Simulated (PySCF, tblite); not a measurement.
**C5H12As2: geometry, infrared bands and NMR shifts**

Aim: predict the infrared bands and NMR shifts of C5H12As2 (`C[C@@H]1C[C@H]([AsH2])C[AsH]1`).

Computed with tblite 0.8.0 and PySCF 2.14.0, with density-fitted response routines of our own, on a single molecule in the gas phase. Atoms count from 0, in the outputs and in this text.

### Step 1. Starting geometry

19 atoms, charge 0, multiplicity 1; geometry from: force field or distance geometry start.

Bonds of the start (Å): C0–C1 1.50, C1–C2 1.49, C2–C3 1.44, C3–As4 2.00, C3–C5 1.46, C5–As6 1.98, As6–C1 1.98, C0–H7 1.12, C0–H8 1.11, C0–H9 1.12, C1–H10 1.11, C2–H11 1.12, C2–H12 1.13, C3–H13 1.13, As4–H14 1.55, As4–H15 1.57, C5–H16 1.11, C5–H17 1.11, As6–H18 1.55.

### Step 2. Optimising the geometry with GFN2-xTB

The job: settings as JSON, then the geometry in Å.

```
{"job": {"kind": "relax", "xc": "GFN2-xTB", "basis": "xTB"}, "charge": 0, "multiplicity": 1}
C     -1.924100    -0.110300     0.706000
C     -1.245300    -0.686600    -0.505000
C      0.122700    -1.218100    -0.252500
C      1.205100    -0.268500    -0.312100
As     2.069600    -0.178900     1.484800
C      0.920400     1.070400    -0.828100
As    -0.826200     0.819700    -1.715700
H     -2.900700     0.319700     0.357400
H     -1.362000     0.746400     1.144400
H     -2.190900    -0.875600     1.473000
H     -1.898200    -1.408600    -1.029000
H      0.292600    -2.039600    -0.993700
H      0.099500    -1.738800     0.744700
H      2.016100    -0.706100    -0.958900
H      1.336000     0.798700     2.444500
H      3.563300     0.254000     1.249900
H      1.687800     1.404100    -1.558000
H      0.826700     1.832200    -0.020200
H     -1.802300     1.995200    -1.438800
```

Run with:

```
$ OMP_NUM_THREADS=1 python probes_run.py task.json out
```

This one command runs all jobs of the session in turn.

The program printed:

```text
step      E/eV     max force
  0    -584.32550    3.898
  1    -584.92030    2.380
  2    -585.24925    1.411
  3    -585.48189    1.084
  4    -585.59097    0.985
  5    -585.69827    0.764
  6    -585.76170    0.672
  7    -585.81057    0.531
  8    -585.83697    0.358
  9    -585.85440    0.341
 10    -585.86481    0.271
 11    -585.87528    0.292
 12    -585.88544    0.395
 13    -585.89638    0.384
 14    -585.90905    0.306
 15    -585.92263    0.320
 16    -585.93371    0.220
 17    -585.94090    0.219
 18    -585.94587    0.189
 19    -585.95045    0.181
 20    -585.95523    0.178
 21    -585.96000    0.159
 22    -585.96436    0.158
 23    -585.96780    0.160
 24    -585.96983    0.113
 25    -585.97086    0.073
 26    -585.97156    0.064
 27    -585.97218    0.071
 28    -585.97277    0.078
 29    -585.97334    0.069
 30    -585.97396    0.062
 31    -585.97473    0.068
 32    -585.97557    0.071
 33    -585.97633    0.055
 34    -585.97703    0.054
 35    -585.97781    0.055
 36    -585.97881    0.082
 37    -585.97999    0.088
 38    -585.98119    0.082
 39    -585.98235    0.071
 40    -585.98351    0.092
 41    -585.98466    0.083
 42    -585.98572    0.085
 43    -585.98668    0.072
 44    -585.98766    0.092
 45    -585.98864    0.078
 46    -585.98945    0.060
 47    -585.99003    0.050
 48    -585.99050    0.053
 49    -585.99093    0.051
 50    -585.99133    0.043
 51    -585.99164    0.039
 52    -585.99188    0.039
 53    -585.99211    0.045
 54    -585.99237    0.037
 55    -585.99266    0.045
 56    -585.99294    0.046
 57    -585.99320    0.043
 58    -585.99346    0.046
 59    -585.99370    0.043
 60    -585.99390    0.033
 61    -585.99406    0.027
 62    -585.99418    0.024
 63    -585.99429    0.028
 64    -585.99442    0.032
 65    -585.99455    0.030
 66    -585.99467    0.026
 67    -585.99477    0.019
 68    -585.99486    0.022
 69    -585.99499    0.031
 70    -585.99518    0.038
 71    -585.99542    0.046
 72    -585.99566    0.040
 73    -585.99589    0.036
 74    -585.99615    0.044
 75    -585.99644    0.047
 76    -585.99672    0.041
 77    -585.99693    0.035
 78    -585.99714    0.044
 79    -585.99742    0.057
 80    -585.99776    0.064
 81    -585.99804    0.044
 82    -585.99819    0.030
 83    -585.99827    0.018
 84    -585.99834    0.024
 85    -585.99841    0.022
 86    -585.99848    0.018
 87    -585.99854    0.016
 88    -585.99860    0.019
 89    -585.99869    0.027
 90    -585.99882    0.028
 91    -585.99898    0.032
 92    -585.99915    0.033
 93    -585.99935    0.028
 94    -585.99957    0.035
 95    -585.99986    0.044
 96    -586.00028    0.058
 97    -586.00084    0.070
 98    -586.00144    0.064
 99    -586.00193    0.053
100    -586.00237    0.052
101    -586.00294    0.063
102    -586.00338    0.102
103    -586.00369    0.122
104    -586.00474    0.063
105    -586.00546    0.050
106    -586.00708    0.090
107    -586.00830    0.126
108    -586.00934    0.108
109    -586.01056    0.096
110    -586.01176    0.122
111    -586.01342    0.111
112    -586.01520    0.145
113    -586.01784    0.118
114    -586.02014    0.126
115    -586.02193    0.131
116    -586.02330    0.114
117    -586.02436    0.088
118    -586.02542    0.083
119    -586.02698    0.098
120    -586.02847    0.106
121    -586.02961    0.092
122    -586.03101    0.093
123    -586.03247    0.076
124    -586.03378    0.129
125    -586.03542    0.102
126    -586.03748    0.092
127    -586.04039    0.104
128    -586.04296    0.136
129    -586.04707    0.145
130    -586.05103    0.183
131    -586.05186    0.254
132    -586.05784    0.163
133    -586.06158    0.122
134    -586.06584    0.117
135    -586.07623    0.164
136    -586.08074    0.155
137    -586.08651    0.150
138    -586.09065    0.162
139    -586.09524    0.198
140    -586.10386    0.252
141    -586.11599    0.244
142    -586.12591    0.239
143    -586.13120    0.198
144    -586.13503    0.193
145    -586.14055    0.181
146    -586.14690    0.150
147    -586.15376    0.171
148    -586.15857    0.153
149    -586.16286    0.114
150    -586.16757    0.101
151    -586.17103    0.087
152    -586.17318    0.098
153    -586.17526    0.096
154    -586.17774    0.121
155    -586.18054    0.128
156    -586.18334    0.112
157    -586.18572    0.120
158    -586.18954    0.130
159    -586.19301    0.125
160    -586.19598    0.142
161    -586.19825    0.166
162    -586.20100    0.141
163    -586.20458    0.116
164    -586.20773    0.093
165    -586.20966    0.077
166    -586.21105    0.072
167    -586.21184    0.076
168    -586.21237    0.040
169    -586.21269    0.036
170    -586.21298    0.033
171    -586.21313    0.025
172    -586.21329    0.024
173    -586.21339    0.018
174    -586.21349    0.015
175    -586.21355    0.016
176    -586.21359    0.016
177    -586.21362    0.013
178    -586.21364    0.008
```

The steps of the relaxation: (not every step is listed)

| step | energy from step 0 (eV) | largest force (eV/Å) |
| --- | --- | --- |
| 0 | 0.0000 | 3.8978 |
| 1 | -0.5948 | 2.3795 |
| 2 | -0.9237 | 1.4105 |
| 3 | -1.1564 | 1.0843 |
| 4 | -1.2655 | 0.9848 |
| 5 | -1.3728 | 0.7637 |
| 6 | -1.4362 | 0.6718 |
| 7 | -1.4851 | 0.5309 |
| 8 | -1.5115 | 0.3579 |
| 24 | -1.6443 | 0.1127 |
| 40 | -1.6580 | 0.0915 |
| 56 | -1.6674 | 0.0457 |
| 72 | -1.6702 | 0.0403 |
| 88 | -1.6731 | 0.0189 |
| 104 | -1.6792 | 0.0630 |
| 120 | -1.7030 | 0.1064 |
| 136 | -1.7552 | 0.1554 |
| 152 | -1.8477 | 0.0982 |
| 168 | -1.8869 | 0.0398 |
| 173 | -1.8879 | 0.0181 |
| 174 | -1.8880 | 0.0154 |
| 175 | -1.8881 | 0.0157 |
| 176 | -1.8881 | 0.0157 |
| 177 | -1.8881 | 0.0126 |
| 178 | -1.8881 | 0.0083 |

Close pairs (by a distance rule), those that changed most:

| bond | before (Å) | after (Å) | change (Å) |
| --- | --- | --- | --- |
| C2–C3 | 1.441 | 1.528 | +0.087 |
| As4–H15 | 1.573 | 1.507 | -0.066 |
| C3–C5 | 1.463 | 1.522 | +0.060 |
| As4–H14 | 1.554 | 1.507 | -0.047 |
| C1–C2 | 1.489 | 1.532 | +0.043 |
| As6–H18 | 1.553 | 1.516 | -0.037 |
| C1–As6 | 1.977 | 2.009 | +0.032 |
| C0–H7 | 1.123 | 1.091 | -0.031 |

The next job starts from the end point, and lists it.

### Step 3. Harmonic vibrations with GFN2-xTB

The job: settings as JSON, then the geometry in Å.

```
{"job": {"kind": "ir", "xc": "GFN2-xTB", "basis": "xTB"}, "charge": 0, "multiplicity": 1}
C     -1.943936    -0.366191     0.842878
C     -1.235673    -0.502998    -0.498882
C      0.089266    -1.265022    -0.396808
C      1.253852    -0.303578    -0.163169
As     1.406878     0.302755     1.737084
C      1.121367     0.816731    -1.185404
As    -0.802223     1.269939    -1.338855
H     -2.860307     0.216331     0.732315
H     -1.305580     0.136961     1.573894
H     -2.208036    -1.347100     1.240591
H     -1.906052    -1.047957    -1.177266
H      0.265636    -1.789800    -1.344507
H      0.042586    -2.021244     0.396584
H      2.189786    -0.860078    -0.334891
H      0.790636     1.661388     1.525010
H      2.762694     0.922635     1.515404
H      1.454861     0.463968    -2.171142
H      1.726472     1.692371    -0.931867
H     -0.852031     2.030138    -0.028430
```

The program printed:

```text
mode    cm-1     km/mol
  1      96.6      0.26
  2     108.6      0.07
  3     194.4      0.18
  4     218.3      0.28
  5     237.3      0.28
  6     250.9      0.78
  7     281.1      2.01
  8     328.1      5.24
  9     420.4      6.60
 10     504.7     27.53
 11     511.5     18.41
 12     584.9     27.36
 13     622.7     14.89
 14     684.9     21.32
 15     736.0     51.90
 16     750.0     33.04
 17     783.8     16.87
 18     842.4     42.49
 19     890.7     16.25
 20     921.0      2.73
 21     969.2      4.68
 22    1015.0      6.79
 23    1027.9    129.48
 24    1050.0     13.74
 25    1082.5      2.06
 26    1120.1      4.74
 27    1128.6      6.11
 28    1169.3      1.36
 29    1187.7      1.53
 30    1220.4      0.83
 31    1253.2      7.01
 32    1263.5      2.19
 33    1317.0      1.60
 34    1333.8      2.17
 35    1403.8      6.13
 36    1449.5      2.39
 37    1474.9      0.92
 38    1480.7      0.95
 39    1491.5      2.18
 40    1829.3    543.92
 41    1890.8    937.74
 42    1898.7    621.80
 43    2826.2     84.26
 44    2872.1     76.88
 45    2874.3     39.39
 46    2899.0    104.88
 47    2914.5     66.20
 48    2926.3     45.05
 49    2956.6     65.80
 50    2983.2     44.61
 51    2991.5     36.79
```

Which atoms move in the most intense modes:

| cm⁻¹ | km/mol | atoms |
| --- | --- | --- |
| 1028 | 129.5 | H14 48 %, H15 46 % |
| 1829 | 543.9 | H18 88 %, H14 10 % |
| 1891 | 937.7 | H15 63 %, H14 30 % |
| 1899 | 621.8 | H14 59 %, H15 35 % |
| 2826 | 84.3 | H13 91 % |
| 2872 | 76.9 | H16 56 %, H10 28 % |
| 2899 | 104.9 | H12 47 %, H11 38 % |
| 2914 | 66.2 | H11 46 %, H12 46 % |

### Step 4. Nuclear shieldings: PBE0/pcSseg-1

The job, as its differences from that of step 3:

```diff
@@ -1,2 +1,2 @@
-{"job": {"kind": "ir", "xc": "GFN2-xTB", "basis": "xTB"}, "charge": 0, "multiplicity": 1}
+{"job": {"kind": "nmr", "xc": "PBE0", "basis": "pcSseg-1"}, "charge": 0, "multiplicity": 1}
 C     -1.943936    -0.366191     0.842878
```

Method: GIAO PBE0/pcSseg-1 NMR shielding, non-relativistic, gas phase.

The program printed:

```text
coarse grid: 70232 points
cycle   1  E = -4668.1413582242  dE = -1.041e+00  |g| = 1.009e+00  |ddm| = 4.061e+00
cycle   2  E = -4668.1102770239  dE =  3.108e-02  |g| = 8.474e-01  |ddm| = 9.289e-01
cycle   3  E = -4668.1925440342  dE = -8.227e-02  |g| = 2.351e-01  |ddm| = 7.880e-01
cycle   4  E = -4668.2057357802  dE = -1.319e-02  |g| = 6.518e-02  |ddm| = 2.916e-01
cycle   5  E = -4668.2066777769  dE = -9.420e-04  |g| = 9.726e-03  |ddm| = 6.455e-02
cycle   6  E = -4668.2067012276  dE = -2.345e-05  |g| = 2.532e-03  |ddm| = 1.354e-02
cycle   7  E = -4668.2067025803  dE = -1.353e-06  |g| = 1.061e-03  |ddm| = 3.137e-03
final grid: 146656 points
cycle   8  E = -4668.2070227693  dE = -6.408e-08  |g| = 1.537e-03  |ddm| = 5.705e-03
cycle   9  E = -4668.2070220366  dE =  7.327e-07  |g| = 2.311e-03  |ddm| = 3.803e-03
cycle  10  E = -4668.2070233307  dE = -1.294e-06  |g| = 1.324e-04  |ddm| = 2.290e-03
cycle  11  E = -4668.2070233346  dE = -3.942e-09  |g| = 2.029e-05  |ddm| = 1.562e-04
cycle  12  E = -4668.2070233347  dE = -8.004e-11  |g| = 9.895e-06  |ddm| = 3.347e-05
converged SCF energy = -4668.2070233347

GIAO shielding tensors (ppm)
atom      isotropic    diamagn.    paramagn.     s11        s22        s33       span
  0 C      158.017     245.968     -87.951    138.488    155.300    180.262     41.774
  1 C      148.134     246.242     -98.108    116.939    161.772    165.690     48.750
  2 C      138.555     246.369    -107.814    111.075    147.988    156.601     45.526
  3 C      146.239     246.346    -100.106    126.678    153.075    158.966     32.288
  4 As    1641.238    2874.813   -1233.575   1400.454   1586.037   1937.224    536.771
  5 C      146.814     247.088    -100.274    121.291    140.725    178.425     57.133
  6 As    1486.627    2874.169   -1387.542   1219.270   1420.604   1820.007    600.737
  7 H       30.271      28.795       1.476     24.987     28.062     37.763     12.777
  8 H       30.322      29.598       0.724     24.394     32.805     33.767      9.373
  9 H       30.292      28.721       1.571     25.798     26.356     38.722     12.924
 10 H       29.215      31.059      -1.843     25.181     25.681     36.784     11.603
 11 H       29.663      31.182      -1.519     23.766     27.587     37.638     13.872
 12 H       29.746      30.888      -1.141     25.298     27.811     36.131     10.833
 13 H       28.807      31.243      -2.436     23.734     26.483     36.205     12.471
 14 H       28.198      29.659      -1.461     20.185     28.096     36.313     16.128
 15 H       28.322      29.553      -1.231     20.863     23.786     40.318     19.455
 16 H       29.401      30.076      -0.675     22.494     27.320     38.388     15.894
 17 H       29.462      30.531      -1.069     23.716     28.136     36.534     12.817
 18 H       27.977      29.822      -1.845     22.528     24.746     36.655     14.127
```

Run time: 1.7 min. Hardware: 1 thread of Arm Neoverse N1, shared host; peak memory 0.99 GiB.

The references, computed at this level on geometries of the same kind, shield at (ppm): ¹H TMS 31.72, ¹³C TMS 186.9, ⁷⁵As AsH3 1989. Their shielding less the atom's gives the shift. The references are single molecules in the gas phase. Shifts against hydride references such as AlH4− lie on their own scale. Atoms listed in one row are averaged.

```
     atoms                                                 environment  σ (ppm)  δ (ppm)
        C2                                           sp3 CH2 in a ring    138.6     48.4
        C3                                         sp3 CH bonded to As    146.2     40.7
        C5                                        sp3 CH2 bonded to As    146.8     40.1
        C1                                         sp3 CH bonded to As    148.1     38.8
        C0                                               methyl carbon    158.0     28.9
       H18  hydrogen on an arsenic bonded to 2 C, in a 5-membered ring    27.98     3.74
  H14, H15                          hydrogen on an arsenic bonded to C    28.26     3.46
       H13                          hydrogen on an sp3 CH bonded to As    28.81     2.91
       H10                          hydrogen on an sp3 CH bonded to As    29.22     2.50
       H16                         hydrogen on an sp3 CH2 bonded to As    29.40     2.32
       H17                         hydrogen on an sp3 CH2 bonded to As    29.46     2.26
       H11                            hydrogen on an sp3 CH2 in a ring    29.66     2.05
       H12                            hydrogen on an sp3 CH2 in a ring    29.75     1.97
H7, H8, H9                                 hydrogen on a methyl carbon    30.29     1.42
       As6              arsenic bonded to 2 C, H, in a 5-membered ring     1487      502
       As4                                    arsenic bonded to C, 2 H     1641      347
```

The run also stored atomic charges by several schemes (e):

```
atoms  Mulliken    IAO  Hirshfeld  ESP fit
   C0     -0.21  -0.41      -0.13    -0.63
   C1     -0.46  -0.27      -0.07     0.43
   C2     -0.09  -0.26      -0.08    -0.29
   C3     -0.43  -0.26      -0.07    -0.04
  As4      0.02   0.19       0.13    -0.18
   C5     -0.28  -0.43      -0.13     0.00
  As6      0.14   0.31       0.15    -0.30
```

Mayer bond orders: C0–C1 1.01, C1–C2 0.98, C2–C3 1.00, C3–As4 0.97, C3–C5 0.97, C5–As6 1.01, As6–C1 0.96.

Ring of atoms C1, C2, C3, C5, As6: NICS(0) -6.7, NICS(1) -4.8, NICS(1)zz -5.0 ppm (means of both faces).

### Step 5. Results

```
                                                              quantity                                                     value
                             strongest single infrared mode (GFN2-xTB)                                     1891 cm⁻¹, 938 km/mol
                                          zero-point energy (GFN2-xTB)                                             93.3 kcal/mol
                                ¹³C shifts against TMS (PBE0/pcSseg-1)                          48.4, 40.7, 40.1, 38.8, 28.9 ppm
¹H shifts against TMS (PBE0/pcSseg-1, means over atoms taken as alike)  3.74, 3.46, 2.91, 2.50, 2.32, 2.26, 2.05, 1.97, 1.42 ppm
                              ⁷⁵As shifts against AsH3 (PBE0/pcSseg-1)                                              502, 347 ppm
```

**Reading.** Relaxing lowered the energy by 1.888 eV in 178 steps; the close pair that moved most is C2–C3, from 1.441 to 1.528 Å. All 51 modes are real, so the xTB geometry is a minimum. The strongest single mode, at 1891 cm⁻¹, moves mainly H15. GFN2-xTB is a fitted tight-binding method: band positions and strengths are rough. Its intensities can rank the bands wrongly. At PBE0/pcSseg-1: The widest tensor belongs to As6: span 601 ppm, with a paramagnetic part of -1388 ppm. Spin-orbit coupling is left out, which matters for shieldings and couplings at and beside the heavy atoms.
